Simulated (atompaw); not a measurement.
# Pseudopotential generation for Cm: PAW (atompaw), PBE

Aim: build the potential from the settings below, then test how well it stands in for the atom: scattering, ghost states and the plane-wave cutoff that it needs.

The numbers are computed with atompaw 4.2.0.5 (PBE, scalar-relativistic, spin-unpolarised reference atom).

## Step 1: The atom and the settings

Typed settings, in words:

* element: curium (Cm, Z = 96)
* type: PAW
* frozen core: [Xe] 4f14 5d10 6s2
* valence charge: 16
* reference configuration: 5f7 6p6 6d1 7s2 7p0
* partial waves: 7s (bound): rc 3.00 bohr; 7s channel at 1.6 Ry: rc 3.00 bohr; 6p (bound): rc 1.80 bohr; 7p (bound, empty): rc 3.00 bohr; 6d (bound): rc 3.00 bohr; 6d channel at 2.65 Ry: rc 3.00 bohr; 5f (bound): rc 1.65 bohr; 5f channel at 0.45 Ry: rc 1.65 bohr
* local potential: ultrasoft scheme with l = 4 at -0.5 Ry, radius 2.10 bohr
* core correction: smooth core density matched at 2.05 bohr
* augmentation charge: sinc compensation charge, radius 2.55 bohr; PAW radius 3.00 bohr; waves and projectors: custom polynom vanderbiltortho

The outer shells as boxes (Hund's rule for the drawing; the calculation is spin-unpolarised):

```
[Xe] core
4f [↑↓][↑↓][↑↓][↑↓][↑↓][↑↓][↑↓]
5d [↑↓][↑↓][↑↓][↑↓][↑↓]
6s [↑↓]
5f [↑ ][↑ ][↑ ][↑ ][↑ ][↑ ][↑ ]
6p [↑↓][↑↓][↑↓]
6d [↑ ][  ][  ][  ][  ]
7s [↑↓]
7p [  ][  ][  ]
```

The nodes and maxima of the atom's own shells, from an earlier all-electron run, set the scale for the radii.

All-electron outer shells of the reference configuration (PBE, scalar-relativistic, ld1.x):

```json
{"shell": "5d", "level (eV)": "-121.04", "outermost node (bohr)": "0.40", "outermost maximum (bohr)": "0.73"}
{"shell": "6s", "level (eV)": "-56.05", "outermost node (bohr)": "0.72", "outermost maximum (bohr)": "1.23"}
{"shell": "6p", "level (eV)": "-25.95", "outermost node (bohr)": "0.82", "outermost maximum (bohr)": "1.49"}
{"shell": "5f", "level (eV)": "-6.80", "outermost node (bohr)": "0.40", "outermost maximum (bohr)": "0.91"}
{"shell": "7s", "level (eV)": "-4.53", "outermost node (bohr)": "1.60", "outermost maximum (bohr)": "3.23"}
{"shell": "6d", "level (eV)": "-2.01", "outermost node (bohr)": "0.98", "outermost maximum (bohr)": "2.25"}
{"shell": "7p", "level (eV)": "-1.11", "outermost node (bohr)": "2.06", "outermost maximum (bohr)": "4.82"}
```

## Step 2: Generating the potential

File Cm.input:

```
Cm 96
GGA-PBE scalarrelativistic loggrid 2001 logderivrange -4 5 226
7 7 6 5 0 0
7 1 0
6 2 1
5 3 7
0 0 0
c
c
c
c
c
c
v
c
c
c
c
v
v
c
c
c
v
c
v
3
3.00 2.55 2.10 2.05
y
1.6
n
n
y
2.65
n
y
0.45
n
custom polynom vanderbiltortho sinc
4 -0.5 ultrasoft
3.00
3.00
1.80
3.00
3.00
3.00
1.65
1.65
PWSCFOUT
UPFDX 0.0125d0 UPFXMIN -7.d0 UPFZMESH 96.d0
END
```

The run is started by

```bash
$ atompaw < Cm.input > Cm.log
```

Output in the file Cm (summary file):

```text
 Completed calculations for Cm (AE)

 Exchange-correlation type: GGA, Perdew-Burke-Ernzerhof

 Radial integration grid is logarithmic 
 r0 =   7.2470609E-05 h =   6.9571785E-03   n =      2001 rmax =   8.0000000E+01

 Scalar relativistic calculation

 AEatom converged in  40 iterations
   nz     =  96.00
   delta  =       1.883321763943E-15

 All Electron Orbital energies:         
  n  l      occupancy      energy
  1  0      2.0000000E+00 -9.4802905E+03
  2  0      2.0000000E+00 -1.8021927E+03
  3  0      2.0000000E+00 -4.6143840E+02
  4  0      2.0000000E+00 -1.2071023E+02
  5  0      2.0000000E+00 -2.7512302E+01
  6  0      2.0000000E+00 -4.1197810E+00
  7  0      2.0000000E+00 -3.3271247E-01
  2  1      6.0000000E+00 -1.4717733E+03
  3  1      6.0000000E+00 -3.7073487E+02
  4  1      6.0000000E+00 -9.1163592E+01
  5  1      6.0000000E+00 -1.8190358E+01
  6  1      6.0000000E+00 -1.9072927E+00
  7  1      0.0000000E+00 -8.1756462E-02
  3  2      1.0000000E+01 -2.9766540E+02
  4  2      1.0000000E+01 -6.3372872E+01
  5  2      1.0000000E+01 -8.8965289E+00
  6  2      1.0000000E+00 -1.4749903E-01
  4  3      1.4000000E+01 -3.4567347E+01
  5  3      7.0000000E+00 -4.9976297E-01

 Total energy
   Total                    :   -62451.32675695233775

 ---
 Completed calculations for Cm (SC)

 Exchange-correlation type: GGA, Perdew-Burke-Ernzerhof

 Radial integration grid is logarithmic 
 r0 =   7.2470609E-05 h =   6.9571785E-03   n =      2001 rmax =   8.0000000E+01

 Scalar relativistic calculation

 SCatom converged in   4 iterations
   nz     =  96.00
   delta  =       8.273724712137E-16

 Valence Electron Orbital energies:         
  n  l      occupancy      energy
   7  0      2.0000000E+00 -3.3271247E-01
   6  1      6.0000000E+00 -1.9072927E+00
   7  1      0.0000000E+00 -8.1756462E-02
   6  2      1.0000000E+00 -1.4749903E-01
   5  3      7.0000000E+00 -4.9976296E-01

 Total energy
   Total                    :   -62451.32675689545431
   Valence                  :    -1137.34277425069422

 PAW parameters: 
       lmax =            3
         rc =    3.0197452301138257     
        irc =         1530
   rc_shape =    2.5553669194343436     
    rc_vloc =    2.1030501098526475     
    rc_core =    2.0596096240093207     
   Vloc: Non norm-conserving form with l= 4;e=  -5.0000E-01
   Projector type: polynomial pseudization + Vanderbilt ortho.
   Sinc^2 compensation charge shape zeroed at   2.5554E+00

 Number of basis functions     8
 No.   n  nodes  l      Energy         Cp coeff         Occ
  1    7    6    0   -0.3327125E+00  0.1449561E+02  0.2000000E+01
  2  999    7    0    0.1600000E+01  0.3420131E-01  0.0000000E+00
  3    6    4    1   -0.1907293E+01  0.7729937E+00  0.6000000E+01
  4    7    5    1   -0.8175646E-01  0.5064752E+02  0.0000000E+00
  5    6    3    2   -0.1474990E+00  0.3771351E+01  0.1000000E+01
  6  999    4    2    0.2650000E+01  0.1195026E+01  0.0000000E+00
  7    5    1    3   -0.4997630E+00  0.4431534E+02  0.7000000E+01
  8  999    2    3    0.4500000E+00  0.1396500E+03  0.0000000E+00

 Eigenvalues of overlap operator (in the basis of projectors):
    1        1.07306052E-02
    2        6.60691206E-01
    3        2.55227430E+00
    4        2.62723586E+00
    5        2.85733962E+01
    6        9.11624879E+01
    7        1.48157653E+02
    8        1.11303387E+03

 Orbital leakage outside PAW augmentation regions
   orb  is_core?  %out_of_sphere
   1 0    T           0.00
   2 0    T           0.00
   3 0    T          -0.00
   4 0    T           0.00
   5 0    T           0.00
   6 0    T           0.20
   7 0    F          71.25
   2 1    T           0.00
   3 1    T           0.00
   4 1    T           0.00
   5 1    T           0.00
   6 1    F           2.52
   7 1    F          94.70
   3 2    T          -0.00
   4 2    T           0.00
   5 2    T           0.00
   6 2    F          46.09
   4 3    T           0.00
   5 3    F           1.50

 Summary of PAW energies
   Total valence energy     :  -1137.34277448385865
   Smooth energy            :     34.26610812211347
   One center               :  -1171.60888260597221
   Smooth kinetic           :     53.25865895897498
   Vloc energy              :    -14.77893917732031
   Smooth exch-corr         :    -15.02226876479561
   One-center xc            :  -1004.96346313363313
```

Run time: 12 s. Hardware: 1 thread of Intel Xeon 6975P-C, shared host.

Partial waves on a coarse radial grid (AE all-electron, PS pseudo):

```csv
r (bohr),6d AE,6d PS
0.115,-0.0774,0.0003
0.231,0.1581,0.0025
0.346,0.0705,0.0081
0.462,-0.1278,0.0189
0.577,-0.2420,0.0357
0.692,-0.2454,0.0593
0.808,-0.1707,0.0901
0.923,-0.0588,0.1273
1.038,0.0629,0.1703
1.154,0.1795,0.2184
1.269,0.2812,0.2691
1.385,0.3671,0.3215
1.500,0.4356,0.3726
1.615,0.4887,0.4209
1.731,0.5288,0.4652
1.846,0.5571,0.5031
1.962,0.5761,0.5342
2.077,0.5872,0.5573
2.192,0.5921,0.5728
2.308,0.5921,0.5810
2.423,0.5883,0.5827
2.538,0.5815,0.5792
2.654,0.5723,0.5716
2.769,0.5615,0.5613
2.885,0.5492,0.5492
3.000,0.5362,0.5362
```

## Step 3: Does it scatter like the atom?

Taken from the files of the generation run. The phase is arctan(r·u′/u) with u = r·R, unwrapped, with energies in Ry. A pole is an energy at which the radial function vanishes at the test radius. The pseudo phase is shifted by a multiple of π to meet the all-electron one at the reference energy. Levels narrower than the energy grid can be missing from the poles. The last column is the largest difference on the grid between −1 and +1 Ry.

```tsv
channel	radius (bohr)	reference (Ry)	poles AE	poles PS	window around the reference with phases within 0.05 rad (Ry)	largest difference near zero (rad)
s	3.02	-0.33	2.01	2.00	-3.9 to 3.9	0.001
p	3.02	-0.08	-1.75, 3.82	-1.75, 2.40	below 0.7	0.064
d	3.02	-0.15	0.74	0.73	the whole range	0.000
f	3.02	-0.50	-0.44, 3.70	-0.44, 3.75	the whole range	0.000
```

Phases (rad) along the scan:

```csv
E (Ry),p AE,p PS,d AE,d PS
-4.00,1.381,1.380,1.399,1.399
-3.52,1.361,1.360,1.386,1.386
-3.04,1.329,1.327,1.370,1.370
-2.56,1.258,1.256,1.349,1.349
-2.08,0.479,0.472,1.319,1.318
-1.60,-1.657,-1.658,1.271,1.270
-1.12,-1.770,-1.771,1.179,1.179
-0.64,-1.848,-1.848,0.915,0.914
-0.16,-1.951,-1.951,-0.536,-0.536
0.32,-2.151,-2.154,-1.401,-1.401
0.80,-2.721,-2.786,-1.588,-1.588
1.28,-3.845,-4.014,-1.686,-1.687
1.76,-4.337,-4.473,-1.777,-1.777
2.24,-4.515,-4.662,-1.905,-1.905
2.72,-4.605,-4.819,-2.190,-2.190
3.20,-4.661,-5.154,-3.161,-3.165
3.68,-4.702,-6.892,-4.150,-4.156
4.16,-4.736,-7.531,-4.434,-4.440
4.64,-4.768,-7.672,-4.550,-4.556
```

## Step 4: Plane-wave convergence, by spherical Bessel functions

A separate test, outside the generator: the pseudo-atom's Hamiltonian at the reference potential is diagonalised in spherical Bessel functions j_l(qr) that vanish at 20 bohr, with q² up to the cutoff.

All-electron valence levels (Ry): 7s -0.3327, 6p -1.9073, 7p -0.0818, 6d -0.1475, 5f -0.4998. The lowest levels of each channel (Ry) by cutoff; the last column sums, over occupied levels, occupation times the distance from the level at 400 Ry. A positive value at high cutoff is not a bound level.

```csv
cutoff (Ry),s #1,s #2,p #1,p #2,d #1,f #1,Σ f·Δε (mRy)
8,-9.2179,-0.3325,-1.8239,-0.0815,-0.1456,0.0956,4670.5
12,-9.4543,-0.3327,-1.9032,-0.0816,-0.1472,0.0956,4192.3
18,-9.4888,-0.3327,-1.9050,-0.0817,-0.1475,0.0954,4180.1
30,-9.4986,-0.3327,-1.9072,-0.0817,-0.1475,-0.3996,702.0
40,-9.4994,-0.3327,-1.9072,-0.0817,-0.1475,-0.4900,69.0
50,-9.4994,-0.3327,-1.9073,-0.0817,-0.1475,-0.4949,34.4
60,-9.4994,-0.3327,-1.9073,-0.0817,-0.1475,-0.4965,22.7
70,-9.4994,-0.3327,-1.9073,-0.0817,-0.1475,-0.4988,7.0
90,-9.4994,-0.3327,-1.9073,-0.0817,-0.1475,-0.4994,2.5
110,-9.4994,-0.3327,-1.9073,-0.0817,-0.1475,-0.4997,0.7
140,-9.4994,-0.3327,-1.9073,-0.0817,-0.1475,-0.4997,0.3
400,-9.4994,-0.3327,-1.9073,-0.0817,-0.1475,-0.4998,0.0
```

The sum stays within 10 mRy from 70 Ry and within 1 mRy from 110 Ry. The sum leaves out empty levels, which can need more. Ghost test: ghost state, bound below the all-electron valence or empty levels of the same l: s at -129.2 eV.

## Step 5: Results

```
                                                quantity                                      value
               cutoffs for 10 and 1 mRy, occupied levels                           70 Ry and 110 Ry
                                            bound ghosts                            s at -129.25 eV
largest phase difference near zero energy, channels read                                  0.064 rad
         lowest eigenvalue of the overlap (Bessel basis)                                  0.105 (s)
        share of valence orbitals outside the PAW sphere  7s 71 %, 6p 3 %, 7p 95 %, 6d 46 %, 5f 2 %
                                                UPF file                                    written
```

What this shows: It has a bound ghost (s), a state that the atom doesn't have, and that rules the file out. The potential is of middling hardness: the looser tolerance needs 70 Ry. The slowest occupied level is 5f: taken alone it needs 80 Ry to come within 1 mRy, against 25 Ry for 6p. Of the channels read, p scatters worst near zero energy, by up to 0.06 rad.
